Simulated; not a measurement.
# TiSeS: the cost of one run

Method: DFT PBE+D3(BJ), scalar-relativistic, plane waves, PAW.

That is the level of the relaxation; later steps name their own.

### 1 The system as given

The structure is triclinic, space group P1 (No. 1). Conventional cell: a = 5.882 Å, b = 6.000 Å, c = 9.166 Å, α = 109.11°, β = 90.00°, γ = 90.00°. Ti (site symmetry 1) has 3 S at 2.50 Å and 3 Se at 2.50 Å as nearest neighbours. Ti (site symmetry 1) is surrounded by 3 Se at 2.50 Å and 3 S at 2.50 Å. Around Ti (site symmetry 1) lie 4 S at 2.50 Å and 2 Se at 2.50 Å. Around Ti (site symmetry 1) lie 2 S at 2.50 Å and 4 Se at 2.50 Å. S (site symmetry 1) is surrounded by 3 Ti at 2.50 Å. Only part of the 15 independent sites is listed.

Structure file:

```cif
data_structure
_symmetry_space_group_name_H-M 'P 1'
_symmetry_Int_Tables_number 1
_cell_length_a 5.8822
_cell_length_b 6.0003
_cell_length_c 9.1656
_cell_angle_alpha 109.107
_cell_angle_beta 90.000
_cell_angle_gamma 90.000
_cell_volume 305.68
loop_
_atom_site_label
_atom_site_type_symbol
_atom_site_fract_x
_atom_site_fract_y
_atom_site_fract_z
_atom_site_occupancy
Ti1 Ti 0.00000 0.00000 0.00000 1
Ti2 Ti 0.00000 0.20000 0.40000 1
Ti3 Ti 0.00000 0.40000 0.80000 1
Ti4 Ti 0.00000 0.60000 0.20000 1
Ti5 Ti 0.00000 0.80000 0.60000 1
S1 S 0.25520 0.26667 0.20000 1
S2 S 0.25520 0.46667 0.60000 1
S3 S 0.25520 0.66667 0.00000 1
Se1 Se 0.25520 0.86667 0.40000 1
Se2 Se 0.25520 0.06667 0.80000 1
S4 S 0.74480 0.33333 0.00000 1
S5 S 0.74480 0.53333 0.40000 1
Se3 Se 0.74480 0.73333 0.80000 1
Se4 Se 0.74480 0.93333 0.20000 1
Se5 Se 0.74480 0.13333 0.60000 1
```

(A quick probe on a coarse mesh, which set the mesh and smearing, is not shown.)

### 3 A loose first relaxation

The input, input.yaml:

```yaml
crystal:
  lattice:
    - [0.0, 0.0, 5.88222366]
    - [5.19642143, 3.00015531, 0.0]
    - [-6.92856191, 6.00031063, 0.0]
  atoms:
    - { symbol: Ti, position: [0.0, 0.0, 0.0] }
    - { symbol: Ti, position: [0.0, 0.2, 0.4] }
    - { symbol: Ti, position: [0.0, 0.4, 0.8] }
    - { symbol: Ti, position: [0.0, 0.6, 0.2] }
    - { symbol: Ti, position: [0.0, 0.8, 0.6] }
    - { symbol: S, position: [0.2552, 0.26666667, 0.2] }
    - { symbol: S, position: [0.2552, 0.46666667, 0.6] }
    - { symbol: S, position: [0.2552, 0.66666667, 0.0] }
    - { symbol: Se, position: [0.2552, 0.86666667, 0.4] }
    - { symbol: Se, position: [0.2552, 0.06666667, 0.8] }
    - { symbol: S, position: [0.7448, 0.33333333, 1.0] }
    - { symbol: S, position: [0.7448, 0.53333333, 0.4] }
    - { symbol: Se, position: [0.7448, 0.73333333, 0.8] }
    - { symbol: Se, position: [0.7448, 0.93333333, 0.2] }
    - { symbol: Se, position: [0.7448, 0.13333333, 0.6] }
basis:
  ecutwfc: 420
kpoints:
  mp_grid: { grid: [4, 4, 4] }
hamiltonian:
  xc: pbe
  dispersion: d3bj
scf:
  occupations: { method: gaussian, width: 0.1 }
output:
  forces: true
  stress: true
  eigenvalues: true
relax:
  adjacent_minimum: "off"
  f_tol: 0.05
  max_steps: 80
  cell: { stress_tol: 0.5 }
```

Run with:

```
> dft run input.yaml --threads 4 --pin off --max-ram 10240MiB --backend cpu --events-out ev --progress --plain --runs-dir out
```

What time and memory should one allow on 4 threads of AMD EPYC 7R43 (Zen 3), shared host?

About 2.7 min, with a peak of 1.5 GiB.
